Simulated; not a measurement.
# Si2C: one candidate of a structure search, part 3 of 4

Aim: relax a trial structure of Si2C and see where it ends, then test the end with a random kick.

DFT PBE, scalar-relativistic, plane waves, PAW. Earlier steps stand in the parts before.

### Step 5. Final relaxation

The end of the coarse run is the new start.

File input.yaml:

```yaml
crystal:
  lattice:
    - [2.8756255592, 0.0, 0.0]
    - [-1.4378127796, 2.490364786, 0.0]
    - [0.0, 0.0, 27.4449152]
  atoms:
    - { symbol: Si, position: [0.3333333333, 0.6666666667, 0.2486450097] }
    - { symbol: Si, position: [0.6666666667, 0.3333333333, 0.3343409417] }
    - { symbol: C, position: [0.0, 0.0, 0.2914929757] }
  periodic: [true, true, false]
basis:
  ecutwfc: 420
kpoints:
  mp_grid: { grid: [12, 12, 1] }
hamiltonian:
  xc: pbe
scf:
  occupations: { method: gaussian, width: 0.02 }
output:
  forces: true
  stress: true
  eigenvalues: true
  write_density: true
  write_potential: true
  elf: true
  volumetric_format: npy
relax:
  adjacent_minimum: "off"
  f_tol: 0.01
  max_steps: 80
  cell: { stress_2d_tol: 0.02 }
```

The run is started by

```
dft run input.yaml --threads 1 --pin off --max-ram 2048MiB --backend cpu --events-out ev --progress --plain --runs-dir out
```

The program printed, shortened:

```text
Warning: crystal.periodic: the lattice vector that does not repeat stood 0.000° off the slab's normal, 27.445 Å along it as the deck builds it. The run solves the slab on a vector along the normal, 28.504 Å long, with every atom where it was (on the deck's vector they left 25.09 Å outside [...]
Warning: RAYON_NUM_THREADS=1 ignored (pool sized by the plan → 1); use --threads N
[...]
Pseudopotentials: kind: paw
Pseudopotential: Si, paw, valence charge 4, recommended cutoff 420 eV (normal), Si.paw
Pseudopotential: C, paw, valence charge 4, recommended cutoff 420 eV (normal), C.paw
[...]
  ° read free of the cell's end (the report's vacuum.weakly_bound_levels)
--- Relaxed structure (1 steps of the walk, 1 accepted, 1 SCFs on fresh bases) ---
  F+E_penalty+E_count = -1520.08367301 eV   max|allowed force component| = 4.777e-4 eV/Å   (the final SCF, on the basis selected at the relaxed cell)
  cell:  # Å, volume = 204.1261 Å³
    - [2.8756255591774647, 0.0, 0.0]
    - [-1.4378127795887323, 2.490364786019516, 0.0]
    - [0.0, 0.0, 28.503835173449936]
  atoms:
    - { symbol: Si, position: [0.3333333333333332, 0.6666666666666665, 0.23940782580990966] }
    - { symbol: Si, position: [0.6666666666666666, 0.33333333333333326, 0.32192014642968625] }
    - { symbol: C, position: [0.0, 0.0, 0.2806639861197979] }
```

Run time: 6.9 s. Hardware: 1 thread of Intel Xeon Platinum 8488C (Sapphire Rapids), shared host; peak memory 0.48 GiB.

The steps of the relaxation:

```tsv
step	energy from step 1 (eV/cell)	largest force component (eV/Å)	area (Å²)
1	0.0000	0.0005	7.161
2	0.0000	0.0005	7.161
```

Step 1 is the start. The plane-wave basis is chosen anew at step 2, where the geometry repeats and the energy can jump. The program itself set the box along c to 28.5 Å, to cut off the images.

```tsv
	before	after
a (Å)	2.876	2.876
b (Å)	2.876	2.876
γ (°)	120.0	120.0
area (Å²/atom)	2.39	2.39
thickness between outermost nuclei (Å)	2.35	2.35
shortest distance (Å)	2.035	2.035
layer group	p-3m1 (No. 72)	p-3m1 (No. 72)
```

Density in a lattice plane of the grid's cell (edges 2.88 and 28.50 Å, at 0.000 of the third edge), which holds C.

Values in e/Å³, 12 rows by 6 columns:
```
0.00 0.00 0.00 0.00 0.00 0.00
0.00 0.00 0.00 0.00 0.00 0.00
0.00 0.00 0.00 0.00 0.00 0.00
0.00 0.00 0.00 0.00 0.00 0.00
0.00 0.00 0.00 0.00 0.00 0.00
0.00 0.00 0.00 0.00 0.00 0.00
0.00 0.00 0.00 0.00 0.00 0.00
0.15 0.20 0.29 0.33 0.29 0.20
0.58 0.51 0.39 0.33 0.39 0.51
0.01 0.01 0.01 0.01 0.01 0.01
0.00 0.00 0.00 0.00 0.00 0.00
0.00 0.00 0.00 0.00 0.00 0.00
```
Columns run along the first of these edges and rows up along the second, over one cell in 6 and 12 even steps from the bottom left corner. Atoms in the plane (fractional): C at (0.00, 0.28).

ELF in the same plane.

Values, 12 rows by 6 columns:
```
0.00 0.00 0.00 0.00 0.00 0.00
0.00 0.00 0.00 0.00 0.00 0.00
0.00 0.00 0.00 0.00 0.00 0.00
0.00 0.00 0.00 0.00 0.00 0.00
0.00 0.00 0.00 0.00 0.00 0.00
0.00 0.00 0.00 0.00 0.00 0.00
0.01 0.01 0.02 0.03 0.02 0.01
0.15 0.30 0.65 0.74 0.65 0.30
0.61 0.63 0.59 0.41 0.59 0.63
0.02 0.04 0.12 0.20 0.12 0.04
0.00 0.00 0.00 0.00 0.00 0.00
0.00 0.00 0.00 0.00 0.00 0.00
```
Columns run along the first of these edges and rows up along the second, over one cell in 6 and 12 even steps from the bottom left corner. Atoms in the plane (fractional): C at (0.00, 0.28).

Both are smooth fields of the valence electrons: close to the nuclei they are not physical.

The highest ELF values outside the cores: 0.98 beside Si, off the lines to its neighbours, 1.0 Å from Si; 0.83 on the C–Si line, 0.8 Å from C.

### Step 6. Changing settings: xc_grid 3, mp_grid.grid [15, 15, 1], pseudopotentials.kind paw, pseudopotentials.source jth, ecutwfc left out

File input.yaml:

```yaml
crystal:
  lattice:
    - [2.8756255592, 0.0, 0.0]
    - [-1.4378127796, 2.490364786, 0.0]
    - [0.0, 0.0, 28.5038351734]
  atoms:
    - { symbol: Si, position: [0.3333333333, 0.6666666667, 0.2394078258] }
    - { symbol: Si, position: [0.6666666667, 0.3333333333, 0.3219201464] }
    - { symbol: C, position: [0.0, 0.0, 0.2806639861] }
  periodic: [true, true, false]
basis:
  xc_grid: 3
kpoints:
  mp_grid: { grid: [15, 15, 1] }
hamiltonian:
  xc: pbe
  pseudopotentials: { kind: paw, source: jth }
scf:
  occupations: { method: gaussian, width: 0.02 }
output:
  forces: true
  eigenvalues: true
  stress: true
```

The run is started by

```
dft run input.yaml --threads 1 --pin off --max-ram 2048MiB --backend cpu --events-out ev --progress --plain --runs-dir out
```

The program printed, shortened:

```text
Warning: <dir> the checks of this Si dataset prove no rule for summing its radial tables, as where they were carried onto another mesh than they were made on, and Gregory's rule is taken, under which a leading mesh point left out moves its sums only by what lay on the interval it spanned. [...]
Warning: <dir> the checks of this C dataset prove no rule for summing its radial tables, as where they were carried onto another mesh than they were made on, and Gregory's rule is taken, under which a leading mesh point left out moves its sums only by what lay on the interval it spanned. [...]
Warning: RAYON_NUM_THREADS=1 ignored (pool sized by the plan → 1); use --threads N
[...]
[... 1 set-up line as earlier in the session ...]
[...]
SCF converged after 9 iterations
Free energy (F): -1519.927484 eV
[...]
E sigma→0 (E₀):  -1519.927484 eV
Fermi energy:    -5.539686 eV
[...]
--- Forces (eV/Å), atoms counted from 1 ---
  atom   1  Si     0.00000000     0.00000000     0.03908216
  atom   2  Si     0.00000000    -0.00000000    -0.03908216
  atom   3  C      0.00000000     0.00000000     0.00000000
[...]
--- 2D stress c σ (N/m, compression-positive) ---
       -0.113130       0.000000       0.000000
        0.000000      -0.113130       0.000000
        0.000000       0.000000       0.000000
  P = ½ c Tr σ = -0.1131 N/m
--- Band table (eV; the first three rows and the last of 27) ---
  k-point 0: bands = ["-22.1672", "-16.1564", "-10.6051", "-6.5485", "-6.1754", "-6.1754", "-1.0311 (-1.0316°)", "-0.4107 (-0.4177°)", "0.4821", "0.7435"]
[...]
  ° read free of the cell's end (the report's vacuum.weakly_bound_levels)
```

Wall time 15 s (1 thread of Intel Xeon Platinum 8488C (Sapphire Rapids), shared host); peak memory 1.5 GiB.

```tsv
run	ending	energy change	gap (eV)	force (eV/Å)	cycles	time
step 5	converged	-	0.35	0.00	-	6.9 s
variant	converged	not comparable	0.22	0.04	9	15 s
```

Total energies don't compare across a change of potentials; the gap on the mesh goes from 0.35 to 0.22 eV and the largest force goes from 0.00 to 0.04 eV/Å. The numerical grids, k-point mesh and cutoff changed too.

### Step 7. Kick test: the unmoved cell on a coarse mesh

File input.yaml:

```yaml
crystal:
  lattice:
    - [5.7512511184, 0.0, 0.0]
    - [-1.4378127796, 2.490364786, 0.0]
    - [0.0, 0.0, 28.5038351734]
  atoms:
    - { symbol: Si, position: [0.1666666667, 0.6666666667, 0.2394078258] }
    - { symbol: Si, position: [0.6666666667, 0.6666666667, 0.2394078258] }
    - { symbol: Si, position: [0.3333333333, 0.3333333333, 0.3219201464] }
    - { symbol: Si, position: [0.8333333333, 0.3333333333, 0.3219201464] }
    - { symbol: C, position: [0.0, 0.0, 0.2806639861] }
    - { symbol: C, position: [0.5, 0.0, 0.2806639861] }
  periodic: [true, true, false]
basis:
  ecutwfc: 420
kpoints:
  mp_grid: { grid: [6, 6, 1] }
hamiltonian:
  xc: pbe
scf:
  occupations: { method: gaussian, width: 0.1 }
  lower_state_search: "off"
output:
  forces: true
  stress: true
  eigenvalues: true
```

The run is started by

```
dft run input.yaml --threads 1 --pin off --max-ram 2048MiB --backend cpu --events-out ev --progress --plain --runs-dir out
```

The program printed, shortened:

```text
Warning: RAYON_NUM_THREADS=1 ignored (pool sized by the plan → 1); use --threads N
[...]
[... 4 set-up lines as earlier in the session ...]
[...]
Crystal: 6 atoms, lattice volume = 408.252 Å³
[...]
       -0.337629       0.103390       0.000000
        0.103390      -0.457013       0.000000
        0.000000       0.000000       0.000000
  P = ½ c Tr σ = -0.3973 N/m
--- Band table (eV; the first three rows and the last of 16) ---
  k-point 0: bands = ["-22.1769", "-18.0040", "-16.1591", "-15.8261", "-11.7632", "-10.6023", "-9.4361", "-8.6170", "-6.5509", "-6.2063", "-6.2027", "-5.7175", "-5.1505", "-2.7252", "-2.1161", "-1.0385 (-1.0390°)", "-0.4109", "-0.0955"]
[...]
  ° read free of the cell's end (the report's vacuum.weakly_bound_levels)
```

Wall time 6.8 s (1 thread of Intel Xeon Platinum 8488C (Sapphire Rapids), shared host); peak memory 0.56 GiB.

The cell holds 6 atoms, 2 times the relaxed one.

(Part 3 of 4 ends here.)
